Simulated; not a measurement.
# K3Ag: which structure is lowest

Which of 2 starting structures gives the lowest energy for K3Ag? Each is relaxed alike.

Computed with an electronic-structure code (DFT PBE, scalar-relativistic, plane waves, PAW, unless a step's input says otherwise).

### 1 The structure to begin with

Symmetry: P6_3/mmc, No. 194, hexagonal system. The conventional cell has a = 8.240 Å, b = 8.240 Å, c = 6.614 Å, α = 90.00°, β = 90.00°, γ = 120.00°. Around K (site symmetry mm2) lie 4 Ag at 4.07 to 4.12 Å and 8 K at 4.08 to 4.13 Å. Around Ag (site symmetry -6m2) lie 12 K at 4.07 to 4.12 Å.

Structure file:

```cif
data_structure
_symmetry_space_group_name_H-M 'P6_3/mmc'
_symmetry_Int_Tables_number 194
_cell_length_a 8.2400
_cell_length_b 8.2400
_cell_length_c 6.6139
_cell_angle_alpha 90.000
_cell_angle_beta 90.000
_cell_angle_gamma 120.000
_cell_volume 388.90
loop_
_atom_site_label
_atom_site_type_symbol
_atom_site_symmetry_multiplicity
_atom_site_Wyckoff_symbol
_atom_site_fract_x
_atom_site_fract_y
_atom_site_fract_z
_atom_site_occupancy
K1 K 6 h 0.83300 0.66600 0.25000 1
Ag1 Ag 2 c 0.33333 0.66667 0.25000 1
```

This is candidate A: Ni3Sn (D0_19) type (P6_3/mmc, No. 194).

### 2 A first look at the start (candidate A)

input.yaml reads:

```yaml
crystal:
  lattice:
    - [8.2399878948, 0.0, 0.0]
    - [-4.1199939474, 7.1360388438, 0.0]
    - [0.0, 0.0, 6.6138616524]
  atoms:
    - { symbol: K, position: [0.833, 0.666, 0.25] }
    - { symbol: K, position: [0.167, 0.833, 0.75] }
    - { symbol: K, position: [0.334, 0.167, 0.25] }
    - { symbol: K, position: [0.167, 0.334, 0.75] }
    - { symbol: K, position: [0.833, 0.167, 0.25] }
    - { symbol: K, position: [0.666, 0.833, 0.75] }
    - { symbol: Ag, position: [0.3333333333, 0.6666666667, 0.25] }
    - { symbol: Ag, position: [0.6666666667, 0.3333333333, 0.75] }
basis:
  ecutwfc: 420
kpoints:
  mp_grid: { grid: [3, 3, 4] }
hamiltonian:
  xc: pbe
scf:
  occupations: { method: gaussian, width: 0.1 }
  lower_state_search: "off"
output:
  forces: true
  stress: true
  eigenvalues: true
```

On the command line:

```sh
$ dft run input.yaml --threads 1 --pin off --max-ram 2560MiB --backend cpu --events-out ev --progress --plain --runs-dir out
```

What it wrote (excerpt; [...] marks lines left out):

```text
Warning: RAYON_NUM_THREADS=1 ignored (pool sized by the plan → 1); use --threads N
[...]
Pseudopotentials: kind: paw
Pseudopotential: K, paw, valence charge 9, recommended cutoff 420 eV (normal), K.paw
Pseudopotential: Ag, paw, valence charge 19, recommended cutoff 420 eV (normal), Ag.paw
Functional definition: PBE
[...]
Crystal: 8 atoms, lattice volume = 388.901 Å³
Basis set: ecut = 420 eV, 7589 PW (Γ), exchange–correlation on 120×120×90 points (8 copies of the dense FFT grid, shifted against one another)
Bands: 56, of which v1, the nominal top of the filled ones, is band 46 counted from 1 (45 counted from 0)
Symmetry: 24 space group operations
Space group: P63/mmc (ITA 194), of the structure as read, at distance tolerance 7.3e-5 Å
[...]
Entropy (-TS):   -0.034608 eV (-4.326 meV/atom)
Fermi energy:    3.829105 eV
[...]
--- Forces (eV/Å), atoms counted from 1 ---
  atom   1  K      0.00000000    -0.30130321     0.00000000
  atom   2  K      0.26093624    -0.15065161     0.00000000
  atom   3  K      0.26093624     0.15065161     0.00000000
  atom   4  K     -0.00000000     0.30130321     0.00000000
  atom   5  K     -0.26093624     0.15065161     0.00000000
  atom   6  K     -0.26093624    -0.15065161     0.00000000
  atom   7  Ag    -0.00000000    -0.00000000     0.00000000
  atom   8  Ag     0.00000000     0.00000000     0.00000000
[...]
--- Stress (GPa, compression-positive) ---
       -0.108287       0.000000       0.000000
        0.000000      -0.108287       0.000000
        0.000000       0.000000       0.047876
  P = ⅓ Tr σ = -0.0562 GPa (-0.562 kbar)
--- Band table (eV; the first three rows and the last of 9) ---
[...]
```

Run time: 8.6 s. Hardware: 1 thread of Arm Neoverse V2, shared host; peak memory 0.58 GiB.

From the probe: pressure -0.1 GPa, largest force 0.30 eV/Å, gap on this mesh none (metal). The gap decides the next run's mesh: 6×6×6 points.

### 3 Full relaxation (candidate A)

input.yaml: that of step 2 with these lines changed.

```diff
@@ -17,3 +17,3 @@
 kpoints:
-  mp_grid: { grid: [3, 3, 4] }
+  mp_grid: { grid: [6, 6, 6] }
 hamiltonian:
@@ -22,3 +22,2 @@
   occupations: { method: gaussian, width: 0.1 }
-  lower_state_search: "off"
 output:
@@ -27 +26,6 @@
   eigenvalues: true
+relax:
+  adjacent_minimum: "off"
+  f_tol: 0.01
+  max_steps: 80
+  cell: { stress_tol: 0.05 }
```

On the command line:

```sh
$ dft run input.yaml --threads 1 --pin off --max-ram 2560MiB --backend cpu --events-out ev --progress --plain --runs-dir out
```

What it wrote:

```text
Warning: RAYON_NUM_THREADS=1 ignored (pool sized by the plan → 1); use --threads N
Engine: dft, aarch64-unknown-linux-gnu
[... 4 set-up lines as earlier in the session ...]
  parameter kappa = 0.804
  parameter beta = 0.06672455060314922
  exchange = pbe_x(kappa = kappa, mu = beta*pi^2/3)
  correlation = pbe_c(beta = beta)
Crystal: 8 atoms, lattice volume = 388.901 Å³
Basis set: ecut = 420 eV, 7589 PW (Γ), exchange–correlation on 120×120×90 points (8 copies of the dense FFT grid, shifted against one another)
Bands: 56, of which v1, the nominal top of the filled ones, is band 46 counted from 1 (45 counted from 0)
[... 2 set-up lines as earlier in the session ...]
k-points: 28 of 216
Non-local potential: K, projectors of the file, l = 0: 3, l = 1: 2, l = 2: 2
Non-local potential: Ag, projectors of the file, l = 0: 3, l = 1: 2, l = 2: 2, l = 3: 1
PAW form: soft (Blöchl's): semilocal exchange-correlation on the pseudo side does not see the compensation charge
PAW one-centre angular grid: K, 110 points (default); XC on 64 Gauss nodes
PAW one-centre angular grid: Ag, 590 points (default); XC on 64 Gauss nodes
Initial density: superposition of atomic densities (neutral atoms: chi_scale 0, normalization atom), corrected by the library's trained network
Initial wavefunctions: pseudopotential atomic-orbital guess
Functional: x = pbe(κ = 0.804, μ = 0.2195149727645171), c = pbe(β = 0.06672455060314922)
SCF iter   1: F=—  HF=-24406.995599 eV  |F-HF|=—  |Δ(HF+E_count)|=         —  Δρ=1.06e-3  dr2=1.20e-2  ethr=1.77e-3  ⟨swp⟩=10.7  Hψ=6832  notcnv=0
preconditioner: auto → Kerker (q_TF=auto, 2.146 Å⁻¹)  [metal: Δε(μ)=0.085 eV  Ē_g=4.800 eV  σ=0.100 eV  W_gap=0.43  n_scr=70 (ndim 8)  ℏωp=10.0 eV  f_vac=0.000  D(μ)=4.00/eV (n_scr^D=20)]
SCF iter   2: F=—  HF=-24406.997633 eV  |F-HF|=—  |Δ(HF+E_count)|=   2.03e-3  Δρ=5.57e-4  dr2=5.04e-3  ethr=1.30e-5  ⟨swp⟩=2.0  Hψ=2203  notcnv=0
SCF iter   3: F=—  HF=-24406.997689 eV  |F-HF|=—  |Δ(HF+E_count)|=   5.61e-5  Δρ=3.52e-4  dr2=2.25e-3  ethr=5.48e-6  ⟨swp⟩=1.0  Hψ=1462  notcnv=0
SCF iter   4: F=—  HF=-24406.997520 eV  |F-HF|=—  |Δ(HF+E_count)|=   1.69e-4  Δρ=7.81e-5  dr2=6.59e-5  ethr=2.44e-6  ⟨swp⟩=2.0  Hψ=1849  notcnv=0
SCF iter   5: F=—  HF=-24406.997714 eV  |F-HF|=—  |Δ(HF+E_count)|=   1.94e-4  Δρ=2.32e-5  dr2=4.30e-6  ethr=7.17e-8  ⟨swp⟩=2.6  Hψ=2287  notcnv=0
SCF iter   6: F=—  HF=-24406.997718 eV  |F-HF|=—  |Δ(HF+E_count)|=   3.48e-6  Δρ=9.03e-6  dr2=6.89e-7  ethr=4.67e-9  ⟨swp⟩=2.0  Hψ=1866  notcnv=0
SCF iter   7: F=—  HF=-24406.997718 eV  |F-HF|=—  |Δ(HF+E_count)|=   2.37e-7  Δρ=4.53e-6  dr2=1.29e-7  ethr=7.49e-10  ⟨swp⟩=2.0  Hψ=2358  notcnv=0
SCF iter   8: F=-24406.997718 eV  HF=-24406.997718 eV  |F-HF|=2.05e-9  |Δ(HF+E_count)|=   1.45e-8  Δρ=1.13e-6  dr2=1.04e-8  ethr=1.09e-10  ⟨swp⟩=11.0  Hψ=6140  notcnv=0
SCF 1 converged in 8 iterations: F = -24406.997718 eV  dr2 = 1.04e-8
relax step   1: F+E_penalty+E_count = -24406.99771804 eV  Δ(F+E_penalty+E_count) = +0.000e0 eV  max|allowed force component| = 3.038e-1 eV/Å  Δτ_max = 0.0000 Å  P = -0.070 GPa  Ω = 388.901 Å³  (8 SCF iters, dr2 threshold 1.00e-7 eV, accepted)
Crystal: 8 atoms, lattice volume = 388.020 Å³
Initial density: handed on by an earlier stage of this run
Initial wavefunctions: those handed on with the density
iter 1 solved again at ethr=5.83e-5 eV; its pass at ethr=3.10e-3 eV (dr2=5.36e-2 eV) is discarded
SCF iter   1: F=—  HF=-24407.100633 eV  |F-HF|=—  |Δ(HF+E_count)|=         —  Δρ=1.93e-3  dr2=5.70e-2  ethr=5.83e-5  ⟨swp⟩=1.5  Hψ=6151  notcnv=0
preconditioner: auto → Kerker (q_TF=auto, 2.146 Å⁻¹)  [metal: Δε(μ)=0.074 eV  Ē_g=4.794 eV  σ=0.100 eV  W_gap=0.37  n_scr=70 (ndim 8)  ℏωp=10.0 eV  f_vac=0.000  D(μ)=4.05/eV (n_scr^D=20)]
SCF iter   2: F=—  HF=-24407.092201 eV  |F-HF|=—  |Δ(HF+E_count)|=   8.43e-3  Δρ=9.24e-4  dr2=2.40e-2  ethr=5.83e-5  ⟨swp⟩=1.0  Hψ=1568  notcnv=0
SCF iter   3: F=—  HF=-24407.087417 eV  |F-HF|=—  |Δ(HF+E_count)|=   4.78e-3  Δρ=2.89e-4  dr2=1.87e-3  ethr=2.61e-5  ⟨swp⟩=2.7  Hψ=2336  notcnv=0
SCF iter   4: F=—  HF=-24407.087035 eV  |F-HF|=—  |Δ(HF+E_count)|=   3.83e-4  Δρ=2.02e-4  dr2=2.39e-4  ethr=2.03e-6  ⟨swp⟩=2.0  Hψ=1930  notcnv=0
SCF iter   5: F=—  HF=-24407.087168 eV  |F-HF|=—  |Δ(HF+E_count)|=   1.33e-4  Δρ=6.24e-5  dr2=2.16e-5  ethr=2.60e-7  ⟨swp⟩=2.2  Hψ=2754  notcnv=0
SCF iter   6: F=—  HF=-24407.087171 eV  |F-HF|=—  |Δ(HF+E_count)|=   3.40e-6  Δρ=1.56e-5  dr2=1.83e-6  ethr=2.35e-8  ⟨swp⟩=2.7  Hψ=2643  notcnv=0
SCF iter   7: F=-24407.087173 eV  HF=-24407.087173 eV  |F-HF|=2.43e-8  |Δ(HF+E_count)|=   1.06e-6  Δρ=5.44e-6  dr2=3.66e-7  ethr=8.70e-10  ⟨swp⟩=8.9  Hψ=6497  notcnv=0
SCF 2 converged in 7 iterations: F = -24407.087173 eV  dr2 = 3.66e-7
relax step   2: F+E_penalty+E_count = -24407.08717253 eV  Δ(F+E_penalty+E_count) = -8.945e-2 eV  max|allowed force component| = 1.743e-1 eV/Å  Δτ_max = 0.0620 Å  P = -0.121 GPa  Ω = 388.020 Å³  energy of the carried Pulay correction = +3.969e-5 eV  (7 SCF iters, dr2 threshold 8.00e-7 eV, accepted)
Crystal: 8 atoms, lattice volume = 382.138 Å³
Basis set: ecut = 420 eV, 7479 PW (Γ), exchange–correlation on 120×120×90 points (8 copies of the dense FFT grid, shifted against one another)
iter 1 solved again at ethr=1.23e-4 eV; its pass at ethr=3.10e-3 eV (dr2=1.13e-1 eV) is discarded
SCF iter   1: F=—  HF=-24407.170151 eV  |F-HF|=—  |Δ(HF+E_count)|=         —  Δρ=2.97e-3  dr2=1.15e-1  ethr=1.23e-4  ⟨swp⟩=1.0  Hψ=7611  notcnv=0
preconditioner: auto → Kerker (q_TF=auto, 2.152 Å⁻¹)  [metal: Δε(μ)=0.076 eV  Ē_g=4.808 eV  σ=0.100 eV  W_gap=0.41  n_scr=70 (ndim 8)  ℏωp=10.1 eV  f_vac=0.000  D(μ)=4.17/eV (n_scr^D=20)]
SCF iter   2: F=—  HF=-24407.152290 eV  |F-HF|=—  |Δ(HF+E_count)|=   1.79e-2  Δρ=1.31e-3  dr2=4.33e-2  ethr=1.23e-4  ⟨swp⟩=1.0  Hψ=1568  notcnv=0
SCF iter   3: F=—  HF=-24407.143989 eV  |F-HF|=—  |Δ(HF+E_count)|=   8.30e-3  Δρ=7.07e-4  dr2=7.85e-3  ethr=4.71e-5  ⟨swp⟩=1.7  Hψ=1631  notcnv=0
SCF iter   4: F=—  HF=-24407.142306 eV  |F-HF|=—  |Δ(HF+E_count)|=   1.68e-3  Δρ=2.93e-4  dr2=1.00e-3  ethr=8.53e-6  ⟨swp⟩=2.0  Hψ=1938  notcnv=0
SCF iter   5: F=—  HF=-24407.142114 eV  |F-HF|=—  |Δ(HF+E_count)|=   1.92e-4  Δρ=9.74e-5  dr2=4.13e-5  ethr=1.09e-6  ⟨swp⟩=2.0  Hψ=1929  notcnv=0
SCF iter   6: F=—  HF=-24407.142299 eV  |F-HF|=—  |Δ(HF+E_count)|=   1.85e-4  Δρ=2.51e-5  dr2=4.17e-6  ethr=4.49e-8  ⟨swp⟩=3.0  Hψ=2832  notcnv=0
SCF iter   7: F=-24407.142301 eV  HF=-24407.142301 eV  |F-HF|=5.27e-8  |Δ(HF+E_count)|=   1.83e-6  Δρ=8.51e-6  dr2=5.14e-7  ethr=8.70e-10  ⟨swp⟩=9.7  Hψ=6981  notcnv=0
SCF 3 converged in 7 iterations: F = -24407.142301 eV  dr2 = 5.14e-7
relax step   3: F+E_penalty+E_count = -24407.14230100 eV  Δ(F+E_penalty+E_count) = -5.513e-2 eV  max|allowed force component| = 8.271e-3 eV/Å  Δτ_max = 0.0911 Å  P = -0.067 GPa  Ω = 382.138 Å³  energy of the carried Pulay correction = +3.071e-4 eV  (7 SCF iters, dr2 threshold 8.00e-7 eV, accepted)
[... 11 lines left out ...]
relax step   4: F+E_penalty+E_count = -24407.15086039 eV  Δ(F+E_penalty+E_count) = -8.559e-3 eV  max|allowed force component| = 1.357e-2 eV/Å  Δτ_max = 0.0090 Å  P = -0.020 GPa  Ω = 379.627 Å³  energy of the carried Pulay correction = +4.226e-4 eV  (6 SCF iters, dr2 threshold 2.85e-7 eV, accepted)
[... 12 lines left out ...]
relax step   5: F+E_penalty+E_count = -24407.16227179 eV  Δ(F+E_penalty+E_count) = -1.141e-2 eV  max|allowed force component| = 1.362e-3 eV/Å  Δτ_max = 0.0135 Å  P = +0.089 GPa  Ω = 375.131 Å³  energy of the carried Pulay correction = +6.311e-4 eV  (7 SCF iters, dr2 threshold 1.42e-7 eV, accepted)
[... 12 lines left out ...]
relax step   6: F+E_penalty+E_count = -24407.16321667 eV  Δ(F+E_penalty+E_count) = -9.449e-4 eV  max|allowed force component| = 3.263e-3 eV/Å  Δτ_max = 0.0008 Å  P = +0.058 GPa  Ω = 377.042 Å³  energy of the carried Pulay correction = +5.422e-4 eV  (7 SCF iters, dr2 threshold 2.55e-8 eV, accepted)
[... 12 lines left out ...]
relax step   7: F+E_penalty+E_count = -24407.16397133 eV  Δ(F+E_penalty+E_count) = -7.547e-4 eV  max|allowed force component| = 5.499e-5 eV/Å  Δτ_max = 0.0047 Å  P = +0.013 GPa  Ω = 380.117 Å³  energy of the carried Pulay correction = +4.000e-4 eV  (7 SCF iters, dr2 threshold 1.10e-8 eV, accepted)
Initial wavefunctions: pseudopotential atomic-orbital guess (no wavefunctions were taken with the density)
iter 1 solved again at ethr=3.01e-7 eV; its pass at ethr=3.10e-3 eV (dr2=2.77e-4 eV) is discarded
SCF iter   1: F=—  HF=-24407.163889 eV  |F-HF|=—  |Δ(HF+E_count)|=         —  Δρ=5.41e-5  dr2=1.52e-6  ethr=3.01e-7  ⟨swp⟩=3.5  Hψ=10725  notcnv=0
preconditioner: auto → Kerker (q_TF=auto, 2.154 Å⁻¹)  [metal: Δε(μ)=0.008 eV  Ē_g=4.852 eV  σ=0.100 eV  W_gap=0.04  n_scr=58 (ndim 8)  ℏωp=10.1 eV  f_vac=0.000  D(μ)=5.41/eV (n_scr^D=26)]
SCF iter   2: F=—  HF=-24407.163510 eV  |F-HF|=—  |Δ(HF+E_count)|=   3.79e-4  Δρ=2.74e-5  dr2=4.01e-7  ethr=1.65e-9  ⟨swp⟩=2.0  Hψ=2825  notcnv=0
SCF iter   3: F=—  HF=-24407.163516 eV  |F-HF|=—  |Δ(HF+E_count)|=   6.26e-6  Δρ=4.19e-6  dr2=3.16e-8  ethr=4.36e-10  ⟨swp⟩=2.0  Hψ=2857  notcnv=0
SCF iter   4: F=—  HF=-24407.163516 eV  |F-HF|=—  |Δ(HF+E_count)|=   5.02e-8  Δρ=8.22e-7  dr2=1.63e-9  ethr=3.43e-11  ⟨swp⟩=2.0  Hψ=2806  notcnv=0
SCF iter   5: F=—  HF=-24407.163516 eV  |F-HF|=—  |Δ(HF+E_count)|=   2.66e-9  Δρ=1.51e-7  dr2=2.42e-10  ethr=1.77e-12  ⟨swp⟩=2.0  Hψ=2806  notcnv=0
SCF iter   6: F=-24407.163516 eV  HF=-24407.163516 eV  |F-HF|=7.28e-12  |Δ(HF+E_count)|=  6.55e-11  Δρ=6.50e-8  dr2=4.00e-11  ethr=1.00e-12  ⟨swp⟩=7.3  Hψ=5875  notcnv=0
SCF 8 converged in 6 iterations: F = -24407.163516 eV  dr2 = 4.00e-11
relax step   8: F+E_penalty+E_count = -24407.16351622 eV  Δ(F+E_penalty+E_count) = +4.551e-4 eV  max|allowed force component| = 6.142e-5 eV/Å  Δτ_max = 0.0000 Å  P = +0.012 GPa  Ω = 380.117 Å³  stress off target by 1.61e-2 GPa  SCF on the basis re-selected at this cell (its energy is not comparable with the rows above)  (6 SCF iters)
basis re-selected at this cell: Δ(F+E_penalty+E_count) = +4.551e-4 eV, ΔP = -0.001 GPa vs the last step (what re-selecting the basis moved, of the pressure what is left beyond the Pulay correction that the steps carried, after the strain that the cell walked since its last selection, with what the two solves' SCF thresholds leave and, on support functions, any second-order correction that the steps lacked; it is no measure of the basis error at this ecutwfc). This SCF's stress stands 1.61e-2 GPa from its target on what of the cell is left free (relax.cell.stress_tol is 5.00e-2 GPa) and its largest allowed force component is 6.14e-5 eV/Å (relax.f_tol is 1.00e-2 eV/Å): within both
SCF converged after 6 iterations
Free energy (F): -24407.163516 eV
Harris-Foulkes:  -24407.163516 eV  (|F-HF|=7.28e-12)
Internal energy: -24407.136449 eV  (E = F + TS)
E sigma→0 (E₀):  -24407.149983 eV
Entropy (-TS):   -0.027067 eV (-3.383 meV/atom)
Fermi energy:    3.979872 eV
--- Per-component energies (eV) ---
  E_band       = -1690.421420
  E_kinetic    = 2573.078759
  E_local      = -12284.282535  (includes V_loc(G=0)·N_el)
  E_nonlocal   = 238.589169
  E_hartree    = 5116.382897
  E_xc         = -1173.283434
  E_vxc        = -1448.838480  (∫ρ·V_xc dr)
  E_paw        = -12497.654622  (= ΣΔE_a)
  E_vpaw       = -1001.735043  (= ΣTr[D̂ρ^β])
  E_aug_tail   = 0.000602  (compensation charges beyond the density's cutoff)
  E_ewald      = -6379.967285
  E_smearing   = -0.027067  (= −TS)
  E_closure    = -0.000000  (closes the sum)
  Σ components = -24407.163516   (vs F -24407.163516, Δ=0.00e0)
--- Forces (eV/Å), atoms counted from 1 ---
  atom   1  K      0.00000000     0.00006142     0.00000000
  atom   2  K     -0.00005319     0.00003071    -0.00000000
  atom   3  K     -0.00005319    -0.00003071    -0.00000000
  atom   4  K     -0.00000000    -0.00006142    -0.00000000
  atom   5  K      0.00005319    -0.00003071     0.00000000
  atom   6  K      0.00005319     0.00003071     0.00000000
  atom   7  Ag     0.00000000     0.00000000     0.00000000
  atom   8  Ag     0.00000000    -0.00000000    -0.00000000
  max |Σ_I F_I| component: 8.39e-18 eV/Å
--- Stress (GPa, compression-positive) ---
        0.016137      -0.000000       0.000000
        0.000000       0.016137       0.000000
        0.000000       0.000000       0.003884
  P = ⅓ Tr σ = 0.0121 GPa (0.121 kbar)
--- Band table (eV; the first three rows and the last of 28) ---
  k-point 0: bands = ["-87.5936", "-87.5936", "-51.0925", "-51.0925", "-51.0703", "-51.0703", "-51.0703", "-51.0703", "-27.9955", "-27.9779", "-27.9773", "-27.9773", "-27.9688", "-27.9688", "-11.6220", "-11.5709", "-11.5596", "-11.5231", "-11.5231", "-11.5148", "-11.5148", "-11.4946", "-11.4946", "-11.4596", "-11.4205", "-11.4205", "-11.4126", "-11.4126", "-11.4026", "-11.3975", "-11.3975", "-11.3828", "-0.0092", "0.0126", "0.0210", "0.0210", "0.0516", "0.0516", "0.0566", "0.0566", "0.0620", "0.0620", "0.8185", "2.2904", "3.9173", "4.2994", "4.2994", "4.4446", "4.4446", "5.0696", "5.3787", "5.8867", "6.1115", "6.6924", "6.6924", "6.8296"]
  k-point 1: bands = ["-87.5936", "-87.5936", "-51.0925", "-51.0925", "-51.0703", "-51.0703", "-51.0703", "-51.0703", "-27.9943", "-27.9790", "-27.9768", "-27.9768", "-27.9693", "-27.9693", "-11.6202", "-11.5849", "-11.5402", "-11.5402", "-11.5390", "-11.5232", "-11.5232", "-11.4711", "-11.4711", "-11.4545", "-11.4214", "-11.4214", "-11.4127", "-11.4127", "-11.4122", "-11.3949", "-11.3949", "-11.3880", "-0.0040", "0.0162", "0.0164", "0.0164", "0.0425", "0.0425", "0.0622", "0.0622", "0.0662", "0.0662", "0.9334", "2.2765", "3.9019", "4.3917", "4.3917", "4.3955", "4.5741", "4.5741", "5.4902", "5.7344", "6.3817", "6.3817", "6.3907", "6.5804"]
  k-point 2: bands = ["-87.5936", "-87.5936", "-51.0925", "-51.0925", "-51.0703", "-51.0703", "-51.0703", "-51.0703", "-27.9911", "-27.9823", "-27.9752", "-27.9752", "-27.9709", "-27.9709", "-11.6151", "-11.5981", "-11.5542", "-11.5542", "-11.5405", "-11.5405", "-11.5076", "-11.4405", "-11.4405", "-11.4405", "-11.4377", "-11.4223", "-11.4223", "-11.4116", "-11.4116", "-11.4022", "-11.3947", "-11.3947", "0.0077", "0.0118", "0.0118", "0.0206", "0.0282", "0.0282", "0.0681", "0.0681", "0.0714", "0.0714", "1.2615", "2.1316", "3.8260", "3.8285", "4.6587", "4.6587", "4.9282", "4.9282", "5.3003", "5.3051", "5.7490", "5.7490", "6.1729", "6.1729"]
  k-point 27: bands = ["-87.5936", "-87.5936", "-51.0925", "-51.0925", "-51.0703", "-51.0703", "-51.0703", "-51.0703", "-27.9850", "-27.9850", "-27.9747", "-27.9747", "-27.9731", "-27.9731", "-11.5715", "-11.5715", "-11.5462", "-11.5462", "-11.5213", "-11.5213", "-11.4987", "-11.4987", "-11.4727", "-11.4727", "-11.4616", "-11.4616", "-11.4116", "-11.4116", "-11.3959", "-11.3959", "-11.3880", "-11.3880", "0.0186", "0.0186", "0.0235", "0.0235", "0.0291", "0.0291", "0.0674", "0.0674", "0.0707", "0.0707", "2.0333", "2.0333", "3.4221", "3.4221", "3.6391", "3.6391", "5.4189", "5.4189", "5.5334", "5.5334", "6.2682", "6.2682", "7.1032", "7.1032"]
--- Relaxed structure (7 steps of the walk, 7 accepted, 1 SCFs on fresh bases) ---
  F+E_penalty+E_count = -24407.16351622 eV   max|allowed force component| = 6.142e-5 eV/Å   (the final SCF, on the basis selected at the relaxed cell)
  cell:  # Å, volume = 380.1166 Å³
    - [8.395776077067644, 1.0145984905387418e-33, -7.609488679040563e-34]
    - [-4.197888038533822, 7.270955367226237, -2.7478597363066195e-35]
    - [-6.107788750556758e-34, -6.107788750556757e-34, 6.226794400085153]
  atoms:
    - { symbol: K, position: [0.8203132405555691, 0.6406264811111383, 0.25] }
    - { symbol: K, position: [0.17968675944443094, 0.8203132405555691, 0.75] }
    - { symbol: K, position: [0.3593735188888618, 0.17968675944443094, 0.25] }
    - { symbol: K, position: [0.17968675944443094, 0.3593735188888619, 0.75] }
    - { symbol: K, position: [0.8203132405555692, 0.17968675944443097, 0.25] }
    - { symbol: K, position: [0.6406264811111383, 0.8203132405555691, 0.75] }
    - { symbol: Ag, position: [0.33333333333333337, 0.6666666666666669, 0.25] }
    - { symbol: Ag, position: [0.6666666666666667, 0.33333333333333337, 0.75] }
```

It took 3.8 min on 1 thread of Arm Neoverse V2, shared host; peak memory 0.79 GiB.

Step by step:

```
step  E - E(step 1) (eV/cell)  largest force component (eV/Å)  pressure (GPa)  volume (Å³)
   1                   0.0000                          0.3038           -0.07       388.90
   2                  -0.0895                          0.1743           -0.12       388.02
   3                  -0.1446                          0.0083           -0.07       382.14
   4                  -0.1531                          0.0136           -0.02       379.63
   5                  -0.1646                          0.0014            0.09       375.13
   6                  -0.1655                          0.0033            0.06       377.04
   7                  -0.1663                          0.0001            0.01       380.12
   8                  -0.1658                          0.0001            0.01       380.12
```

Step 1 is the start. Step 8 repeats the geometry before it on a plane-wave basis chosen anew for that cell, so its energy need not be comparable with the rows above.

|  | before | after | change |
| --- | --- | --- | --- |
| a (Å) | 8.240 | 8.396 | +1.9 % |
| b (Å) | 8.240 | 8.396 | +1.9 % |
| c (Å) | 6.614 | 6.227 | -5.9 % |
| volume (Å³/atom) | 48.61 | 47.51 | -2.3 % |
| shortest distance (Å) | 4.071 | 3.832 | -5.9 % |
| space group (0.01 Å) | P6_3/mmc | P6_3/mmc | same |

Forces and stress were held to the start's 24 operations: a distortion of lower symmetry was not tested.

(Part 1 of 3 ends here.)
